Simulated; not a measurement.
# Mg3W: a trial structure relaxed, part 2 of 2

The task: take a trial cell of Mg3W to zero force and stress.

DFT PBE, scalar-relativistic, plane waves, PAW. The steps go on from the part before.

## Step 4: Relaxation on the finer mesh

The end of the coarse run is made exact in the group found at a tolerance of 0.06 Å and reduced to its primitive cell.

File input.yaml:

```yaml
crystal:
  lattice:
    - [4.9345829653, 0.0, 0.0]
    - [-2.4672914826, 4.273474205, 0.0]
    - [0.0, 0.0, 5.4329646087]
  atoms:
    - { symbol: Mg, position: [0.3333333333, 0.6666666667, 0.5] }
    - { symbol: Mg, position: [0.6666666667, 0.3333333333, 0.5] }
    - { symbol: Mg, position: [0.0, 0.0, 0.0] }
    - { symbol: W, position: [0.0, 0.0, 0.5] }
basis:
  ecutwfc: 420
kpoints:
  mp_grid: { grid: [12, 12, 8] }
hamiltonian:
  xc: pbe
scf:
  occupations: { method: gaussian, width: 0.1 }
output:
  forces: true
  stress: true
  eigenvalues: true
relax:
  adjacent_minimum: "off"
  f_tol: 0.01
  max_steps: 80
  cell: { stress_tol: 0.05 }
```

Run with:

```
> dft run input.yaml --threads 1 --pin off --max-ram 2048MiB --backend cpu --events-out ev --progress --plain --runs-dir out
```

The program printed, shortened:

```text
Warning: RAYON_NUM_THREADS=1 ignored (pool sized by the plan → 1); use --threads N
[...]
Pseudopotentials: kind: paw
Pseudopotential: Mg, paw, valence charge 10, recommended cutoff 420 eV (normal), Mg.paw
Pseudopotential: W, paw, valence charge 14, recommended cutoff 420 eV (normal), W.paw
Functional definition: PBE
[...]
Crystal: 4 atoms, lattice volume = 114.569 Å³
Basis set: ecut = 420 eV, 2209 PW (Γ), exchange–correlation on 72×72×80 points (8 copies of the dense FFT grid, shifted against one another)
Bands: 27, of which v1, the nominal top of the filled ones, is band 22 counted from 1 (21 counted from 0)
Symmetry: 24 space group operations
Space group: P6/mmm (ITA 191), of the structure as read, at distance tolerance 4.9e-5 Å
k-points: 95 of 1152
[...]
SCF iter   1: F=—  HF=-16151.285277 eV  |F-HF|=—  |Δ(HF+E_count)|=         —  Δρ=1.08e-2  dr2=3.52e-1  ethr=1.77e-3  ⟨swp⟩=5.9  Hψ=11450  notcnv=0
[...]
  atom   4  W      0.00000000    -0.00000000     0.00000000
[...]
--- Stress (GPa, compression-positive) ---
        0.009479       0.000000       0.000000
        0.000000       0.009479       0.000000
        0.000000       0.000000       0.000833
  P = ⅓ Tr σ = 0.0066 GPa (0.066 kbar)
--- Band table (eV; the first three rows and the last of 95) ---
[... band rows left out ...]
[...]
--- Relaxed structure (3 steps of the walk, 3 accepted, 1 SCFs on fresh bases) ---
  F+E_penalty+E_count = -16151.24096586 eV   max|allowed force component| = 5.551e-17 eV/Å   (the final SCF, on the basis selected at the relaxed cell)
  cell:  # Å, volume = 115.2186 Å³
    - [4.933731630018618, -2.8862707287109295e-11, 0.0]
    - [-2.4668658149843132, 4.2727369270653615, 0.0]
    - [0.0, 0.0, 5.46563804378712]
  atoms:
    - { symbol: Mg, position: [0.3333333333333333, 0.6666666666666667, 0.5] }
    - { symbol: Mg, position: [0.6666666666666667, 0.33333333333333337, 0.5] }
    - { symbol: Mg, position: [8.517728589575546e-36, 9.565017812608905e-36, 0.0] }
    - { symbol: W, position: [-1.1033980134042421e-35, -6.161514541902103e-36, 0.5] }
```

It took 49 s on 1 thread of Arm Neoverse V2, shared host; peak memory 0.51 GiB.

Step by step:

```csv
step,E - E(step 1) (eV/cell),largest force component (eV/Å),pressure (GPa),volume (Å³)
1,0.0000,0.0000,0.17,114.57
2,-0.0010,0.0000,0.03,115.13
3,-0.0011,0.0000,0.01,115.22
4,-0.0011,0.0000,0.01,115.22
```

Step 1 is the start. Step 4 repeats the geometry before it on a plane-wave basis chosen anew for that cell, so its energy need not be comparable with the rows above.

|  | before | after | change |
| --- | --- | --- | --- |
| a (Å) | 4.935 | 4.934 | 0.0 % |
| b (Å) | 4.935 | 4.934 | 0.0 % |
| c (Å) | 5.433 | 5.466 | +0.6 % |
| volume (Å³/atom) | 28.64 | 28.80 | +0.6 % |
| shortest distance (Å) | 2.716 | 2.733 | +0.6 % |
| space group (0.01 Å) | P6/mmm | P6/mmm | same |

The run keeps the 24 symmetry operations of the start, so it could not have lowered the symmetry.

## Step 5: Results

The summary covers parts 1 to 2. Changes of volume or cell count from the first structure of part 1.

| quantity | value |
| --- | --- |
| symmetry at the end (tolerance 0.05 Å) | space group P6/mmm (No. 191) |
| conventional cell | a = 4.934 Å, b = 4.934 Å, c = 5.466 Å, α = 90.00°, β = 90.00°, γ = 120.00° |
| volume | 28.80 Å³/atom |
| energy over the elements | +1.25 eV/atom |
| gap on the mesh | none (metal) |

In words: The space group P6/mmm (No. 191) is kept, and the volume per atom grows by 72.7 % from the first guess. With a positive formation energy it can't be a ground state. No finished test with a distortion of lower symmetry is shown, so the end may be a saddle point. The runs treat W without spin-orbit coupling.
